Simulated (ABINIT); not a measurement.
# RhN (Pm-3m) in ABINIT: further runs, part 2 of 2

ABINIT 10.8.3 (patched build). The steps go on from the part before.

### 3 Single point, r2SCAN+U, collinear spin, ferromagnetic start

run.abi

```
# Pseudopotentials
pp_dirpath "./"
pseudos "Rh.GGA_PBE-JTH.xml, N.GGA_PBE-JTH.xml"

# Structure
acell 5.038759616 5.038759616 5.038759616
rprim
     1.0000000000     0.0000000000     0.0000000000
     0.0000000000     1.0000000000     0.0000000000
     0.0000000000     0.0000000000     1.0000000000
ntypat 2
znucl 45 7
natom 2
typat 1 2
xred
     0.0000000000     0.0000000000     0.0000000000
     0.5000000000     0.5000000000     0.5000000000

# Plane-wave basis
ecut 707.496042 eV
pawecutdg 48.0

# k points
kptopt 1
ngkpt 7 7 7
nshiftk 1
shiftk 0.0 0.0 0.0

# Exchange and correlation
ixc -497498
usekden 1
pawxcdev 0

# Bands and occupations
nband 15
occopt 7
tsmear 0.05 eV

# Spin
nsppol 2
spinat
     0.0000000000     0.0000000000     4.0000000000
     0.0000000000     0.0000000000     0.0000000000

# DFT+U
usepawu 1
lpawu 2 -1
upawu 1.0 0.0 eV
jpawu 0.0 0.0 eV

# SCF cycle
nstep 100
tolvrs 1.0e-7

# Output
iomode 3
prtwf 0
prtden 0
prteig 0
prtebands 0
```

Potentials or basis: JTH PAW PBE v2.0.

Run with:

```sh
$ abinit run.abi > log 2>&1
```

run.abo:

```text
.Version 10.8.3 of ABINIT
 Symmetries : space group Pm -3 m (#221); Bravais cP (primitive cubic)
================================================================================
 Values of the parameters that define the memory need of the present run
     intxc =       0    ionmov =       0      iscf =      17    lmnmax =      18
     lnmax =       6     mgfft =      24  mpssoang =       3    mqgrid =    3001
     natom =       2  nloc_mem =       2    nspden =       2   nspinor =       1
    nsppol =       2      nsym =      48    n1xccc =       1    ntypat =       2
    occopt =       7   xclevel =       2
       mpw =         819          nfft =       13824          nkpt =          20
 PAW method is used; the additional fine FFT grid is defined by:
   mgfftf=        32    nfftf =     32768
================================================================================
================================================================================

--------------------------------------------------------------------------------
------------- Echo of variables that govern the present computation ------------
--------------------------------------------------------------------------------
 -outvars: echo values of preprocessed input variables --------
            acell      5.0387596160E+00  5.0387596160E+00  5.0387596160E+00 Bohr
              amu      1.02905500E+02  1.40067400E+01
             ecut      2.60000000E+01 Hartree
              ixc     -497498
         kptrlatt        7    0    0      0    7    0      0    0    7
          kptrlen      3.52713173E+01
            lpawu           2      -1
            natom           2
            nband          15
            ngfft          24      24      24
          ngfftdg          32      32      32
             nkpt          20
           nspden           2
           nsppol           2
            nstep         100
             nsym          48
           ntypat           2
           occopt           7
        pawecutdg      4.80000000E+01 Hartree
         pawxcdev           0
           prtden           0
        prtebands           0
           prteig           0
          prtkden           1
            prtwf           0
          spgroup         221
           spinat      0.0000000000E+00  0.0000000000E+00  4.0000000000E+00
                       0.0000000000E+00  0.0000000000E+00  0.0000000000E+00
           tolvrs      1.00000000E-07
           tsmear      1.83746611E-03 Hartree
            typat      1  2
            upawu      3.67493222E-02  0.00000000E+00 Hartree
          usekden           1
          usepawu           1
           useylm           1
           xangst      0.0000000000E+00  0.0000000000E+00  0.0000000000E+00
                       1.3331983791E+00  1.3331983791E+00  1.3331983791E+00
            xcart      0.0000000000E+00  0.0000000000E+00  0.0000000000E+00
                       2.5193798080E+00  2.5193798080E+00  2.5193798080E+00
             xred      0.0000000000E+00  0.0000000000E+00  0.0000000000E+00
                       5.0000000000E-01  5.0000000000E-01  5.0000000000E-01
            znucl       45.00000    7.00000

================================================================================

 chkinp: Checking input parameters for consistency.

================================================================================
== DATASET  1 ==================================================================

--- !DatasetInfo
iteration_state: {dtset: 1, }
dimensions: {natom: 2, nkpt: 20, mband: 15, nsppol: 2, nspinor: 1, nspden: 2, mpw: 819, }
cutoff_energies: {ecut:  26.0, pawecutdg:  48.0, }
electrons: {nelect:   2.20000000E+01, charge:   0.00000000E+00, occopt:   7.00000000E+00, tsmear:   1.83746611E-03, }
meta: {optdriver: 0, ionmov: 0, optcell: 0, iscf: 17, paral_kgb: 0, }
...
[... 161 lines left out ...]
     0.00000    0.58247    0.00000    0.00000    0.00000
     0.00000    0.00000    0.56103    0.00000    0.00000
     0.00000    0.00000    0.00000    0.58247    0.00000
     0.00000    0.00000    0.00000    0.00000    0.56103

================================================================================

 ----iterations are completed or convergence reached----

 Mean square residual over all n,k,spin=   48.142E-08; max=  11.067E-05
 reduced coordinates (array xred) for    2 atoms
       0.000000000000      0.000000000000      0.000000000000
       0.500000000000      0.500000000000      0.500000000000
 rms dE/dt=  0.0000E+00; max dE/dt=  0.0000E+00; dE/dt below (all hartree)
    1       0.000000000000      0.000000000000      0.000000000000
    2       0.000000000000      0.000000000000      0.000000000000

 cartesian coordinates (angstrom) at end:
    1      0.00000000000000     0.00000000000000     0.00000000000000
    2      1.33319837909832     1.33319837909832     1.33319837909832

 cartesian forces (hartree/bohr) at end:
    1     -0.00000000000000    -0.00000000000000    -0.00000000000000
    2     -0.00000000000000    -0.00000000000000    -0.00000000000000
 frms,max,avg= 0.0000000E+00 0.0000000E+00   0.000E+00  0.000E+00  0.000E+00 h/b

 cartesian forces (eV/Angstrom) at end:
    1     -0.00000000000000    -0.00000000000000    -0.00000000000000
    2     -0.00000000000000    -0.00000000000000    -0.00000000000000
 frms,max,avg= 0.0000000E+00 0.0000000E+00   0.000E+00  0.000E+00  0.000E+00 e/A
 length scales=  5.038759616000  5.038759616000  5.038759616000 bohr
              =  2.666396758197  2.666396758197  2.666396758197 angstroms
 Fermi (or HOMO) energy (hartree) =   0.56361   Average Vxc (hartree)=  -0.53529
 Magnetization (Bohr magneton)=  9.29234882E-01
 Total spin up =  1.14646174E+01   Total spin down =  1.05353826E+01
 Eigenvalues (hartree) for nkpt=  20  k points, SPIN UP:
 kpt#   1, nband= 15, wtk=  0.00292, kpt=  0.0000  0.0000  0.0000 (reduced coord)
  -2.43909   -1.22308   -1.22308   -1.22308   -0.11047    0.33446    0.33446    0.49309
   0.49309    0.49309    0.52044    0.52044    0.52044    0.73287    1.22935
      occupation numbers for kpt#   1
   1.00000    1.00000    1.00000    1.00000    1.00000    1.00000    1.00000    1.00000
   1.00000    1.00000    1.00000    1.00000    1.00000    0.00000    0.00000
 prteigrs : prtvol=0 or 1, do not print more k-points.

 Eigenvalues (hartree) for nkpt=  20  k points, SPIN DOWN:
 kpt#   1, nband= 15, wtk=  0.00292, kpt=  0.0000  0.0000  0.0000 (reduced coord)
  -2.41020   -1.19210   -1.19210   -1.19210   -0.10162    0.37322    0.37322    0.50603
   0.50603    0.50603    0.54566    0.54566    0.54566    0.74629    1.24256
      occupation numbers for kpt#   1
   1.00000    1.00000    1.00000    1.00000    1.00000    1.00000    1.00000    1.00000
   1.00000    1.00000    1.00000    1.00000    1.00000    0.00000    0.00000
 prteigrs : prtvol=0 or 1, do not print more k-points.

--- !EnergyTerms
iteration_state     : {dtset: 1, }
comment             : Components of total free energy in Hartree
kinetic             :  2.07897460916693E+01
hartree             :  2.05115711194796E+01
xc                  : -7.54326782816019E+00
Ewald energy        : -1.01933868823568E+02
psp_core            :  4.31851085830735E+00
local_psp           : -7.92812058768719E+01
PAW spherical_terms :  3.78849117517743E+01
internal            : -1.05253602707370E+02
'-kT*entropy'       : -1.07466124666347E-04
total_energy        : -1.05253710173495E+02
total_energy_eV     : -2.86409936135350E+03
...

--- !EnergyTermsDC
iteration_state     : {dtset: 1, }
comment             : '"Double-counting" decomposition of free energy'
band_energy         : -7.14199978701568E+00
Ewald energy        : -1.01933868823568E+02
psp_core            :  4.31851085830735E+00
xc_dc               : -1.80029510301820E+01
PAW spherical_terms :  1.75067290925684E+01
internal            : -1.05253579689890E+02
'-kT*entropy'       : -1.07466124666347E-04
total_energy_dc     : -1.05253687156015E+02
total_energy_dc_eV  : -2.86409873501597E+03
...

--- !EnergyTermsWithPAWCore
iteration_state     : {dtset: 1, }
comment             : 'Components of total free energy, including PAW core contributions'
Total energy        : -4.83949095415914E+03
Total energy DC     : -4.83949093114166E+03
Total energy (eV)   : -1.31689257587555E+05
Total energy DC (eV): -1.31689256961218E+05
...

 Cartesian components of stress tensor (hartree/bohr^3)
  sigma(1 1)= -4.73666043E-04  sigma(3 2)=  0.00000000E+00
  sigma(2 2)= -4.73666043E-04  sigma(3 1)=  0.00000000E+00
  sigma(3 3)= -4.73666043E-04  sigma(2 1)=  0.00000000E+00

-Cartesian components of stress tensor (GPa)         [Pressure=  1.3936E+01 GPa]
- sigma(1 1)= -1.39357361E+01  sigma(3 2)=  0.00000000E+00
- sigma(2 2)= -1.39357361E+01  sigma(3 1)=  0.00000000E+00
- sigma(3 3)= -1.39357361E+01  sigma(2 1)=  0.00000000E+00

== END DATASET(S) ==============================================================
================================================================================

 -outvars: echo values of variables after computation  --------
            acell      5.0387596160E+00  5.0387596160E+00  5.0387596160E+00 Bohr
           etotal     -1.0525368716E+02
            fcart     -0.0000000000E+00 -0.0000000000E+00 -0.0000000000E+00
                      -0.0000000000E+00 -0.0000000000E+00 -0.0000000000E+00
           strten     -4.7366604287E-04 -4.7366604287E-04 -4.7366604287E-04
                       0.0000000000E+00  0.0000000000E+00  0.0000000000E+00
           xangst      0.0000000000E+00  0.0000000000E+00  0.0000000000E+00
                       1.3331983791E+00  1.3331983791E+00  1.3331983791E+00
             xred      0.0000000000E+00  0.0000000000E+00  0.0000000000E+00
                       5.0000000000E-01  5.0000000000E-01  5.0000000000E-01
 Calculation completed.
```

Run time: 95 s. Hardware: 1 thread of Arm Neoverse V2, shared host; peak memory 0.15 GiB.

Results:

* Free energy: -2864.0987 eV
* Pressure: 13.9 GPa
* Band gap on the k mesh: none (metal or under the smearing width)
* Net moment: 0.93 μB per cell
* Site moments: Rh +0.76; N +0.11 μB
* Valence electrons inside the program's atomic spheres: Rh 14.92; N 2.44

Eigenvalues of the final occupation matrices:
```csv
site,spin,trace,eigenvalues
atom 1,1,3.64,0.66 0.66 0.66 0.82 0.82
atom 1,2,2.87,0.56 0.56 0.58 0.58 0.58
```

Caveat: totals of a meta-GGA on PAW files have another zero than those of a GGA; the PAW data sets were made with another functional, which shifts forces and pressure a little; the moment fell far below its start of 4 μB, so a state of higher moment may lie lower in energy. The state reached can hang on the start; a lower one may exist.

### 4 Single point, LDA+U, collinear spin, ferromagnetic start

run.abi

```
# Pseudopotentials
pp_dirpath "./"
pseudos "Rh.LDA_PW-JTH.xml, N.LDA_PW-JTH.xml"

# Structure
acell 3*1.0 Angstrom
rprim
     2.6663967600     0.0000000000     0.0000000000
     0.0000000000     2.6663967600     0.0000000000
     0.0000000000     0.0000000000     2.6663967600
ntypat 2
znucl 45 7
natom 2
typat 1 2
xred
     0.0000000000     0.0000000000     0.0000000000
     0.5000000000     0.5000000000     0.5000000000

# Plane-wave basis
ecut 26.0
pawecutdg 48.0

# k points
kptopt 1
ngkpt 7 7 7
nshiftk 1
shiftk 0.0 0.0 0.0

# Exchange and correlation
ixc 7

# Bands and occupations
nband 15
occopt 7
tsmear 0.05 eV

# Spin
nsppol 2
spinat
     0.0000000000     0.0000000000     4.0000000000
     0.0000000000     0.0000000000     0.0000000000

# DFT+U
usepawu 1
lpawu 2 -1
upawu 8.0 0.0 eV
jpawu 0.0 0.0 eV

# SCF cycle
nstep 100
tolvrs 1.0e-9

# Output
iomode 3
prtwf 0
prtden 0
prteig 0
prtebands 0
enunit 2
```

Potentials or basis: JTH PAW LDA v2.0.

Run with:

```sh
$ abinit run.abi > log 2>&1
```

Run time: 65 s. Hardware: 1 thread of Arm Neoverse V2, shared host; peak memory 0.08 GiB.

Results (log left out):

| Property | Result |
| --- | --- |
| Free energy | -3301.5074 eV |
| Pressure | 25.4 GPa |
| Band gap on the k mesh | none (metal or under the smearing width) |
| Net moment | 2.00 μB per cell |
| Site moments | Rh +2.06; N -0.07 μB |
| Valence electrons inside the program's atomic spheres | Rh 14.85; N 2.48 |

Levels at points of the mesh, in eV from the Fermi level:
Spin up:
```
           k point  band 9  band 10  band 11  band 12  band 13  band 14  band 15
(0.00, 0.00, 0.00)   -4.84    -4.84    -1.58    -1.58    -1.58     3.85    16.13
```
Spin down:
```csv
k point,band 6,band 7,band 8,band 9,band 10,band 11,band 12,band 13,band 14,band 15
"(0.00, 0.00, 0.00)",-7.72,-7.72,-1.69,-1.69,-1.69,2.11,2.11,2.11,4.17,16.44
```

Eigenvalues of the final occupation matrices:
| site | spin | trace | eigenvalues |
| --- | --- | --- | --- |
| atom 1 | 1 | 4.28 | 0.84 0.84 0.84 0.88 0.88 |
| atom 1 | 2 | 2.19 | 0.16 0.16 0.16 0.85 0.85 |

The state reached can hang on the start; a lower one may exist.

### 5 The runs side by side

| level | potentials or basis | U | gap on the mesh (eV) | pressure (GPa) | moment (μB) |
| --- | --- | --- | --- | --- | --- |
| r2SCAN+U | JTH PAW PBE v2.0 | Rh d U = 6 eV | none | 45.0 | 2.00 |
| r2SCAN+U | JTH PAW PBE v2.0 | Rh d U = 1 eV | none | 13.9 | 0.93 |
| LDA+U | JTH PAW LDA v2.0 | Rh d U = 8 eV | none | 25.4 | 2.00 |

Alike in all rows: task single point; spin collinear, ferromagnetic start; cell as given; k mesh 7 × 7 × 7; cutoff (eV) 707; smearing gaussian 0.05 eV.

Caveats: totals of a meta-GGA on PAW files have another zero than those of a GGA (some runs); the PAW data sets were made with another functional, which shifts forces and pressure a little (some runs); the pressure on the cell as given is tens of GPa (some runs); the moment fell far below its start of 4 μB, so a state of higher moment may lie lower in energy (some runs).

Absolute energies hang on the potentials; compare differences alone.
